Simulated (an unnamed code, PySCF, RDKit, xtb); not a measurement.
# C2H8KNSn: a search for the lowest isomer, part 2 of 2

Task: start from the formula C2H8KNSn, draw up candidate structures, narrow them down in stages, and characterise the one that lies lowest at 298.15 K.

xtb, the unnamed code and PySCF; isolated molecules. The steps go on from the part before.

### Step 10. Last filter: a higher level

Single points at CCSD(T)/def2-SVP + MP2/def2-TZVPP - MP2/def2-SVP on the refined geometries decide the order.

c047ar, CCSD(T)/def2-SVP:

input.yaml

```yaml
crystal:
  periodic: [false, false, false]
  atoms:
    - {symbol: C, position_ang: [-2.911825, -1.094475, 1.818469]}
    - {symbol: C, position_ang: [-2.255038, -1.604772, 0.536676]}
    - {symbol: K, position_ang: [-0.346677, -0.672429, 3.730046]}
    - {symbol: N, position_ang: [0.267294, 0.248422, 1.380992]}
    - {symbol: Sn, position_ang: [0.017881, -1.796193, 0.424043]}
    - {symbol: H, position_ang: [-2.545422, -0.086625, 2.095133]}
    - {symbol: H, position_ang: [-4.012460, -0.999731, 1.746847]}
    - {symbol: H, position_ang: [-2.724255, -1.782002, 2.666662]}
    - {symbol: H, position_ang: [-2.534223, -0.949559, -0.308493]}
    - {symbol: H, position_ang: [-2.651744, -2.604340, 0.286377]}
    - {symbol: H, position_ang: [0.072625, -2.559627, 2.141241]}
    - {symbol: H, position_ang: [-0.377916, 0.859428, 0.867596]}
    - {symbol: H, position_ang: [1.187954, 0.583145, 1.081178]}
basis:
  gaussian:
    orbitals: def2-SVP
correlation:
  method: ccsd_t
  frozen_orbitals: {K: 5, C: 1, "N": 1, H: 0, Sn: 4}
```

Command:

```bash
dft run input.yaml --threads 2 --pin off --max-ram 4350MiB --events-out events.jsonl --progress --plain --runs-dir runs
```

Log, shortened:

```text
Warning: RAYON_NUM_THREADS=2 ignored (pool sized by the plan → 2); use --threads N
Functional definition: HF
  name "HF"
[...]
1424 factors; integrals over basis functions are off by at most 1.3e-3 eV
[...]
mean field -25774.18143328 eV, -947.1836973053 hartree, gradient 2.3e-6 eV, S^2 0.000000; 0 other end points of the search recorded, 0 dependent functions left out
12 core orbitals not correlated: weight in the atoms' cores, before any rotation towards them, 1.000 or more for the frozen orbitals, at most 0.000 for the correlated occupied ones
reference -25774.18143328 eV, -947.1836973053 hartree; 22, 22 occupied and 98, 98 virtual orbitals, 1424 factors
second order -17.47791488 eV of doubles, -0.00000000 eV of singles
cycle   1  -18.45168462 eV  change   -9.7e-1 eV  update   1.0e-1
[...]
cycle   9  -19.06871124 eV  change   -2.7e-6 eV  update   4.8e-5
perturbative correction -0.56263728 eV, -0.0206765388 hartree
Total energy: -25793.81278180 eV, -947.9051360569 hartree
```

Wall time 36 s (2 threads of Arm Neoverse V2, shared host); peak memory 1 GiB.

### Step 11. c047ar at MP2/def2-TZVPP

input.yaml: that of step 10 with these lines changed.

```diff
@@ -18,5 +18,5 @@
   gaussian:
-    orbitals: def2-SVP
+    orbitals: def2-TZVPP
 correlation:
-  method: ccsd_t
+  method: mp2
   frozen_orbitals: {K: 5, C: 1, "N": 1, H: 0, Sn: 4}
```

Command:

```bash
dft run input.yaml --threads 2 --pin off --max-ram 4350MiB --events-out events.jsonl --progress --plain --runs-dir runs
```

Log, shortened:

```text
Warning: RAYON_NUM_THREADS=2 ignored (pool sized by the plan → 2); use --threads N
[... 2 set-up lines as earlier in the session ...]
[...]
1975 factors; integrals over basis functions are off by at most 1.1e-3 eV
[...]
mean field -25780.62130375 eV, -947.4203581801 hartree, gradient 2.9e-6 eV, S^2 0.000000; 1 other end points of the search recorded, 0 dependent functions left out
12 core orbitals not correlated: weight in the atoms' cores, before any rotation towards them, 1.000 or more for the frozen orbitals, at most 0.000 for the correlated occupied ones
reference -25780.62130375 eV, -947.4203581801 hartree; 22, 22 occupied and 254, 254 virtual orbitals, 1975 factors
second order -29.64971450 eV of doubles, -0.00000000 eV of singles
Total energy: -25810.27101826 eV, -948.5099650908 hartree
```

It took 12 s on 2 threads of Arm Neoverse V2, shared host; peak memory 0.98 GiB.

### Step 12. c636c at CCSD(T)/def2-SVP

input.yaml

```yaml
crystal:
  periodic: [false, false, false]
  atoms:
    - {symbol: C, position_ang: [0.398501, -0.024302, -1.065551]}
    - {symbol: C, position_ang: [-0.006087, -0.327040, 0.380686]}
    - {symbol: K, position_ang: [-0.458320, -2.538823, 3.148715]}
    - {symbol: N, position_ang: [0.641636, -1.480293, 1.001870]}
    - {symbol: Sn, position_ang: [0.208269, -3.478428, 0.020896]}
    - {symbol: H, position_ang: [-0.121924, 0.867413, -1.455107]}
    - {symbol: H, position_ang: [1.484144, 0.162582, -1.133555]}
    - {symbol: H, position_ang: [0.167596, -0.873312, -1.729102]}
    - {symbol: H, position_ang: [-1.101524, -0.489276, 0.413499]}
    - {symbol: H, position_ang: [0.173270, 0.589873, 0.983764]}
    - {symbol: H, position_ang: [1.654856, -1.349017, 0.922733]}
    - {symbol: H, position_ang: [0.824105, -4.249298, 1.592814]}
    - {symbol: H, position_ang: [-1.458176, -3.372661, 0.831205]}
basis:
  gaussian: {orbitals: def2-SVP}
correlation: {method: ccsd_t, frozen_orbitals: {K: 5, C: 1, "N": 1, H: 0, Sn: 4}}
```

Command:

```bash
dft run input.yaml --threads 2 --pin off --max-ram 4350MiB --events-out events.jsonl --progress --plain --runs-dir runs
```

Log, shortened:

```text
Warning: RAYON_NUM_THREADS=2 ignored (pool sized by the plan → 2); use --threads N
[... 2 set-up lines as earlier in the session ...]
[...]
1423 factors; integrals over basis functions are off by at most 1.3e-3 eV
[...]
mean field -25774.03831969 eV, -947.1784379779 hartree, gradient 1.6e-6 eV, S^2 0.000000; 0 other end points of the search recorded, 0 dependent functions left out
12 core orbitals not correlated: weight in the atoms' cores, before any rotation towards them, 1.000 or more for the frozen orbitals, at most 0.000 for the correlated occupied ones
reference -25774.03831969 eV, -947.1784379779 hartree; 22, 22 occupied and 98, 98 virtual orbitals, 1423 factors
second order -17.34841097 eV of doubles, -0.00000000 eV of singles
cycle   1  -18.36469363 eV  change    -1.0e0 eV  update   1.0e-1
[...]
cycle   9  -19.01070484 eV  change   -1.8e-5 eV  update   4.9e-5
perturbative correction -0.56094486 eV, -0.0206143433 hartree
Total energy: -25793.60996939 eV, -947.8976828384 hartree
```

Wall time 35 s (2 threads of Arm Neoverse V2, shared host); peak memory 1 GiB.

### Step 13. Free energies and the winner

Energies in kcal/mol from c047ar; G adds the thermal terms to the CCSD(T)/def2-SVP + MP2/def2-TZVPP - MP2/def2-SVP energy.

| label | SMILES | spin | B3LYP-D3(BJ)/def2-SVP | HF/def2-SVP | MP2/def2-SVP | CCSD(T)/def2-SVP + MP2/def2-TZVPP - MP2/def2-SVP | G | share at equilibrium | T1 |
| --- | --- | --- | --- | --- | --- | --- | --- | --- | --- |
| c047ar | [H]1[CH]2[H][K]13[H][Sn]([CH2]2)[NH2]3 ‡ | singlet | 0.0 | 0.0 | 0.0 | 0.0 | 0.0 | 99.9 % | 0.010 |
| c047a | [H]1[CH2][CH]2[H][K]1[NH2][SnH]2 ‡ | singlet | 5.8 | 5.4 | 4.4 | 4.9 | 4.7 | < 0.1 % | 0.011 |
| c047b | [H]1[CH2][CH2][SnH][NH2][K]1 ‡ | singlet | 6.4 | 4.9 | 4.4 | 5.4 | 5.1 | < 0.1 % | 0.010 |
| c636c | [CH3][CH2][NH]1[K]2[H][Sn]1[H]2 ‡ | singlet | 5.0 | 3.3 | 6.3 | 8.7 | 7.5 | < 0.1 % | 0.011 |

‡ marks the bonded skeleton alone, with all bonds drawn single: no Lewis structure was assigned that passes a check against the bond lengths.

Lowest found: c047ar, `[H]1[CH]2[H][K]13[H][Sn]([CH2]2)[NH2]3` ‡, a singlet of point group C1. Bond lengths: C1–C2 1.528 Å, C1–K3 3.227 Å, K3–N4 2.597 Å, C2–Sn5 2.284 Å, C1–H6 1.107 Å, C1–H7 1.107 Å, C1–H8 1.108 Å, C2–H9 1.105 Å, C2–H10 1.104 Å, K3–H11 2.502 Å, N4–H12 1.026 Å, N4–H13 1.024 Å. Some angles: C1–C2–Sn5 119.8°, C2–C1–K3 101.5°, C1–K3–N4 72.4°, C1–C2–H9 109.6°, C1–C2–H10 109.8°, Sn5–C2–H9 105.3°, Sn5–C2–H10 105.7°.

```xyz
13

C    -2.9118   -1.0945    1.8185
C    -2.2550   -1.6048    0.5367
K    -0.3467   -0.6724    3.7300
N     0.2673    0.2484    1.3810
Sn    0.0179   -1.7962    0.4240
H    -2.5454   -0.0866    2.0951
H    -4.0125   -0.9997    1.7468
H    -2.7243   -1.7820    2.6667
H    -2.5342   -0.9496   -0.3085
H    -2.6517   -2.6043    0.2864
H     0.0726   -2.5596    2.1412
H    -0.3779    0.8594    0.8676
H     1.1880    0.5831    1.0812
```

‡ marks the bonded skeleton alone, with all bonds drawn single: no Lewis structure was assigned that passes a check against the bond lengths.

### Step 14. Density, orbitals and dipole (PBE0/def2-SVPD)

input.yaml

```yaml
crystal:
  periodic: [false, false, false]
  atoms:
    - {symbol: C, position_ang: [-2.911825, -1.094475, 1.818469]}
    - {symbol: C, position_ang: [-2.255038, -1.604772, 0.536676]}
    - {symbol: K, position_ang: [-0.346677, -0.672429, 3.730046]}
    - {symbol: "N", position_ang: [0.267294, 0.248422, 1.380992]}
    - {symbol: Sn, position_ang: [0.017881, -1.796193, 0.424043]}
    - {symbol: H, position_ang: [-2.545422, -0.086625, 2.095133]}
    - {symbol: H, position_ang: [-4.012460, -0.999731, 1.746847]}
    - {symbol: H, position_ang: [-2.724255, -1.782002, 2.666662]}
    - {symbol: H, position_ang: [-2.534223, -0.949559, -0.308493]}
    - {symbol: H, position_ang: [-2.651744, -2.604340, 0.286377]}
    - {symbol: H, position_ang: [0.072625, -2.559627, 2.141241]}
    - {symbol: H, position_ang: [-0.377916, 0.859428, 0.867596]}
    - {symbol: H, position_ang: [1.187954, 0.583145, 1.081178]}
basis:
  gaussian: {orbitals: def2-SVPD}
output: {forces: true, orbitals: {seedname: orbitals}}
hamiltonian: {xc: pbe0}
```

Command:

```bash
dft run input.yaml --threads 2 --pin off --max-ram 4350MiB --events-out events.jsonl --progress --plain --runs-dir runs
```

Log, shortened:

```text
Warning: RAYON_NUM_THREADS=2 ignored (pool sized by the plan → 2); use --threads N
Functional definition: PBE0
  name "PBE0"
[...]
1915 factors; integrals over basis functions are off by at most 1.1e-3 eV
[...]
mean field -25838.15443228 eV, -949.5346616563 hartree, gradient 6.1e-5 eV, S^2 0.000000; 0 other end points of the search recorded, 0 dependent functions left out
[...]
Atom 8 at    -2.534223    -0.949559    -0.308493 Å, force     0.007013    -0.037716     0.047990 eV/Å
Atom 9 at    -2.651744    -2.604340     0.286377 Å, force     0.018302     0.053670     0.017589 eV/Å
Atom 10 at     0.072625    -2.559627     2.141241 Å, force    -0.009712     0.058884    -0.108561 eV/Å
Atom 11 at    -0.377916     0.859428     0.867596 Å, force     0.101958    -0.104536     0.120470 eV/Å
Atom 12 at     1.187954     0.583145     1.081178 Å, force    -0.183684    -0.066618     0.098381 eV/Å
Dipole moment:    -0.146521     0.610152     1.622466 e Å
```

Run time: 8.4 s. Hardware: 2 threads of Arm Neoverse V2, shared host; peak memory 0.63 GiB.

### Step 15. Frequencies after a tight-binding relaxation (GFN2-xTB)

start.xyz

```xyz
13
c047ar
C     -2.911825    -1.094475     1.818469
C     -2.255038    -1.604772     0.536676
K     -0.346677    -0.672429     3.730046
N      0.267294     0.248422     1.380992
Sn     0.017881    -1.796193     0.424043
H     -2.545422    -0.086625     2.095133
H     -4.012460    -0.999731     1.746847
H     -2.724255    -1.782002     2.666662
H     -2.534223    -0.949559    -0.308493
H     -2.651744    -2.604340     0.286377
H      0.072625    -2.559627     2.141241
H     -0.377916     0.859428     0.867596
H      1.187954     0.583145     1.081178
```

Command:

```bash
xtb start.xyz --gfn 2 --ohess tight
```

Log, shortened:

```text
[...]
         ::                     SUMMARY                     ::
         :::::::::::::::::::::::::::::::::::::::::::::::::::::
         :: total energy             -13.602149030088 Eh    ::
         :: gradient norm              0.000199550329 Eh/a0 ::
         :: HOMO-LUMO gap              1.901114262417 eV    ::
         ::.................................................::
         :: SCC energy               -13.741211771022 Eh    ::
         :: -> isotropic ES            0.074921703240 Eh    ::
         :: -> anisotropic ES          0.008815120583 Eh    ::
         :: -> anisotropic XC          0.008091734238 Eh    ::
         :: -> dispersion             -0.010745937537 Eh    ::
         :: repulsion energy           0.139062740934 Eh    ::
         :: add. restraining           0.000000000000 Eh    ::
         :: total charge               0.000000000000 e     ::
         :::::::::::::::::::::::::::::::::::::::::::::::::::::
[...]
          | TOTAL ENERGY              -13.602149030090 Eh   |
          | TOTAL ENTHALPY            -13.500047160814 Eh   |
          | TOTAL FREE ENERGY         -13.547022953323 Eh   |
          | GRADIENT NORM               0.000199551558 Eh/α |
[...]
```

### Step 16. Electronic excitations (TD-B3LYP/def2-SVPD)

An in-house driver calls PySCF's response routines at TD-B3LYP/def2-SVPD; it has no typed input.

Log:

```text
coarse grid: 50520 points
cycle   1  E = -947.5963149832  dE = -2.104e+01  |g| = 2.979e+00  |ddm| = 1.511e+01
cycle   2  E = -890.7114564416  dE =  5.688e+01  |g| = 8.364e+00  |ddm| = 6.396e+01
cycle   3  E = -949.4023187704  dE = -5.869e+01  |g| = 1.370e+00  |ddm| = 6.273e+01
cycle   4  E = -949.8568341513  dE = -4.545e-01  |g| = 6.070e-01  |ddm| = 4.170e+00
cycle   5  E = -949.9242091664  dE = -6.738e-02  |g| = 3.780e-01  |ddm| = 1.119e+00
cycle   6  E = -949.9523906252  dE = -2.818e-02  |g| = 1.545e-01  |ddm| = 5.540e-01
cycle   7  E = -949.9579349557  dE = -5.544e-03  |g| = 4.560e-02  |ddm| = 2.239e-01
cycle   8  E = -949.9584626715  dE = -5.277e-04  |g| = 5.824e-03  |ddm| = 6.702e-02
cycle   9  E = -949.9584708035  dE = -8.132e-06  |g| = 2.514e-03  |ddm| = 1.410e-02
final grid: 103112 points
cycle  10  E = -949.9583768924  dE =  1.449e-06  |g| = 3.711e-03  |ddm| = 1.588e-02
cycle  11  E = -949.9583699227  dE =  6.970e-06  |g| = 6.174e-03  |ddm| = 1.214e-02
cycle  12  E = -949.9583809545  dE = -1.103e-05  |g| = 3.680e-04  |ddm| = 7.239e-03
cycle  13  E = -949.9583809893  dE = -3.478e-08  |g| = 8.651e-05  |ddm| = 6.431e-04
cycle  14  E = -949.9583809911  dE = -1.814e-09  |g| = 1.603e-05  |ddm| = 1.082e-04
cycle  15  E = -949.9583809912  dE = -5.775e-11  |g| = 5.231e-06  |ddm| = 3.099e-05
converged SCF energy = -949.9583809912

Static polarisability (au): isotropic 110.831, principal 98.945 112.352 121.196

Singlet excitations
state   eV       nm        f      main configurations
  1   2.4819    499.6   0.00871   H->L 0.99
  2   3.5150    352.7   0.04395   H->L+1 0.98
  3   3.6222    342.3   0.00491   H->L+2 0.98
  4   3.8621    321.0   0.03585   H->L+3 0.98
  5   3.9118    316.9   0.00386   H-1->L 0.97
  6   4.3430    285.5   0.01719   H->L+4 0.95
  7   4.5630    271.7   0.09119   H->L+5 0.94
  8   4.7574    260.6   0.08959   H-2->L 0.97

Triplet excitations (Tamm-Dancoff, eV): 2.4257 3.2319 3.6064
```

The roots found:

| excited state | energy (eV) | strength |
| --- | --- | --- |
| 1 | 2.482 | 0.0087 |
| 2 | 3.515 | 0.0440 |
| 3 | 3.622 | 0.0049 |
| 4 | 3.862 | 0.0358 |
| 5 | 3.912 | 0.0039 |
| 6 | 4.343 | 0.0172 |
| 7 | 4.563 | 0.0912 |
| 8 | 4.757 | 0.0896 |

### Step 17. The cation at the same geometry (PBE0/def2-SVPD)

input.yaml: that of step 14 with these lines changed.

```diff
@@ -6,3 +6,3 @@
     - {symbol: K, position_ang: [-0.346677, -0.672429, 3.730046]}
-    - {symbol: "N", position_ang: [0.267294, 0.248422, 1.380992]}
+    - {symbol: N, position_ang: [0.267294, 0.248422, 1.380992]}
     - {symbol: Sn, position_ang: [0.017881, -1.796193, 0.424043]}
@@ -18,3 +18,4 @@
   gaussian: {orbitals: def2-SVPD}
-output: {forces: true, orbitals: {seedname: orbitals}}
-hamiltonian: {xc: pbe0}
+total_charge: 1
+magnetization: {spin_polarized: true, initial_magnetization: 1}
+hamiltonian: {xc: {name: PBE0}}
```

Command:

```bash
dft run input.yaml --threads 2 --pin off --max-ram 4350MiB --events-out events.jsonl --progress --plain --runs-dir runs
```

Log, shortened:

```text
Warning: RAYON_NUM_THREADS=2 ignored (pool sized by the plan → 2); use --threads N
[... 2 set-up lines as earlier in the session ...]
[...]
1769 factors; their error is unknown
[...]
mean field -25831.88323445 eV, -949.3041993868 hartree, gradient 5.5e-5 eV, S^2 0.755406; 0 other end points of the search recorded, 0 dependent functions left out
reference -25831.88328514 eV, -949.3042012493 hartree; 34, 33 occupied and 149, 150 virtual orbitals, 1769 factors
Total energy: -25831.88328514 eV, -949.3042012493 hartree
```

Run time: 13 s. Hardware: 2 threads of Arm Neoverse V2, shared host; peak memory 0.82 GiB.

Difference from the parent: 6.27 eV.

### Step 18. The anion at the same geometry (PBE0/def2-SVPD)

input.yaml: that of step 17 with these lines changed.

```diff
@@ -6,3 +6,3 @@
     - {symbol: K, position_ang: [-0.346677, -0.672429, 3.730046]}
-    - {symbol: N, position_ang: [0.267294, 0.248422, 1.380992]}
+    - {symbol: "N", position_ang: [0.267294, 0.248422, 1.380992]}
     - {symbol: Sn, position_ang: [0.017881, -1.796193, 0.424043]}
@@ -18,4 +18,5 @@
   gaussian: {orbitals: def2-SVPD}
-total_charge: 1
+hamiltonian: {xc: {name: PBE0}}
+scf: {lower_state_search: off}
 magnetization: {spin_polarized: true, initial_magnetization: 1}
-hamiltonian: {xc: {name: PBE0}}
+total_charge: -1
```

Command:

```bash
dft run input.yaml --threads 2 --pin off --max-ram 4350MiB --events-out events.jsonl --progress --plain --runs-dir runs
```

Log, shortened:

```text
Warning: RAYON_NUM_THREADS=2 ignored (pool sized by the plan → 2); use --threads N
[... 2 set-up lines as earlier in the session ...]
[...]
1769 factors; their error is unknown
[...]
mean field -25838.57818529 eV, -949.5502342920 hartree, gradient 7.0e-6 eV, S^2 0.750047; 0 other end points of the search recorded, 0 dependent functions left out
reference -25838.57825272 eV, -949.5502367702 hartree; 35, 34 occupied and 148, 149 virtual orbitals, 1769 factors
Total energy: -25838.57825272 eV, -949.5502367702 hartree
Checks for a lower state left out: stability, starts, cluster_reference, orbital_swaps, neighbouring_geometries, increment
```

Wall time 7.8 s (2 threads of Arm Neoverse V2, shared host); peak memory 0.71 GiB.

Parent less the species with the added electron: 0.42 eV.

### Step 19. The triplet at the same geometry (PBE0/def2-SVPD)

input.yaml

```yaml
crystal:
  periodic: [false, false, false]
  atoms:
    - symbol: C
      position_ang: [-2.911825, -1.094475, 1.818469]
    - symbol: C
      position_ang: [-2.255038, -1.604772, 0.536676]
    - symbol: K
      position_ang: [-0.346677, -0.672429, 3.730046]
    - symbol: "N"
      position_ang: [0.267294, 0.248422, 1.380992]
    - symbol: Sn
      position_ang: [0.017881, -1.796193, 0.424043]
    - symbol: H
      position_ang: [-2.545422, -0.086625, 2.095133]
    - symbol: H
      position_ang: [-4.012460, -0.999731, 1.746847]
    - symbol: H
      position_ang: [-2.724255, -1.782002, 2.666662]
    - symbol: H
      position_ang: [-2.534223, -0.949559, -0.308493]
    - symbol: H
      position_ang: [-2.651744, -2.604340, 0.286377]
    - symbol: H
      position_ang: [0.072625, -2.559627, 2.141241]
    - symbol: H
      position_ang: [-0.377916, 0.859428, 0.867596]
    - symbol: H
      position_ang: [1.187954, 0.583145, 1.081178]
basis:
  gaussian: {orbitals: def2-SVPD}
magnetization: {spin_polarized: true, initial_magnetization: 2}
hamiltonian: {xc: pbe0}
```

Command:

```bash
dft run input.yaml --threads 2 --pin off --max-ram 4350MiB --events-out events.jsonl --progress --plain --runs-dir runs
```

Log, shortened:

```text
Warning: RAYON_NUM_THREADS=2 ignored (pool sized by the plan → 2); use --threads N
[... 2 set-up lines as earlier in the session ...]
[...]
1769 factors; their error is unknown
[...]
mean field -25835.31901554 eV, -949.4304620129 hartree, gradient 3.2e-5 eV, S^2 2.003938; 8 other end points of the search recorded, 0 dependent functions left out
reference -25835.31909391 eV, -949.4304648931 hartree; 35, 33 occupied and 148, 150 virtual orbitals, 1769 factors
Total energy: -25835.31909391 eV, -949.4304648931 hartree
```

Run time: 23 s. Hardware: 2 threads of Arm Neoverse V2, shared host; peak memory 0.89 GiB.

It lies 2.84 eV above the singlet.

### Step 20. Results

The summary covers parts 1 to 2.

| quantity | value |
| --- | --- |
| lowest structure found | [H]1[CH]2[H][K]13[H][Sn]([CH2]2)[NH2]3 ‡, singlet, C1 |
| next finalist | [H]1[CH2][CH]2[H][K]1[NH2][SnH]2 ‡, singlet, 4.7 kcal/mol higher in G |
| share at equilibrium, among the finalists | 99.9 % |
| funnel | 93 starts, 90 minima at GFN2-xTB, 20 screening runs, 4 rescued, 5 relaxed, 4 ranked |
| harmonic wavenumbers, lowest and highest (B3LYP-D3(BJ)/def2-SVP) | 79 and 3515 cm⁻¹ |
| rotational constants, same geometry | 0.07639, 0.03851, 0.02984 cm⁻¹ |
| dipole moment (PBE0/def2-SVPD) | 8.36 D |
| HOMO energy (PBE0/def2-SVPD) | -4.48 eV |
| LUMO energy (PBE0/def2-SVPD) | -1.06 eV |
| HOMO–LUMO gap (PBE0/def2-SVPD) | 3.43 eV |
| lowest excitation (TD-B3LYP/def2-SVPD) | 2.48 eV (f = 0.009) |
| strongest of the states computed, same level | 4.56 eV (f = 0.091) |
| lowest triplet excitation, same level, Tamm-Dancoff | 2.43 eV |
| vertical ionisation energy | 6.27 eV |
| vertical electron affinity | 0.42 eV |
| vertical triplet less singlet | +2.84 eV |

What this shows: The lowest structure found is `[H]1[CH]2[H][K]13[H][Sn]([CH2]2)[NH2]3` ‡. The next finalist is drawn with the same bonds, or is the same ion pair with the metal elsewhere. B3LYP-D3(BJ)/def2-SVP, HF/def2-SVP and MP2/def2-SVP already put its bonding pattern lowest among the structures in one piece. Spin-orbit coupling, which matters for elements this heavy, is left out. 18 minima inside the window were never screened. The search is not exhaustive (a finite list of starts, one conformer a finalist), so a lower isomer can't be ruled out. Patterns outside the rules of the enumeration were met only by chance. Bonds to the alkali or alkaline-earth atom are largely ionic, and its place along soft bends is ill-defined. The lowest isomer need not be the one that is made and kept in a bottle, which depends on barriers.

‡ marks the bonded skeleton alone, with all bonds drawn single: no Lewis structure was assigned that passes a check against the bond lengths.
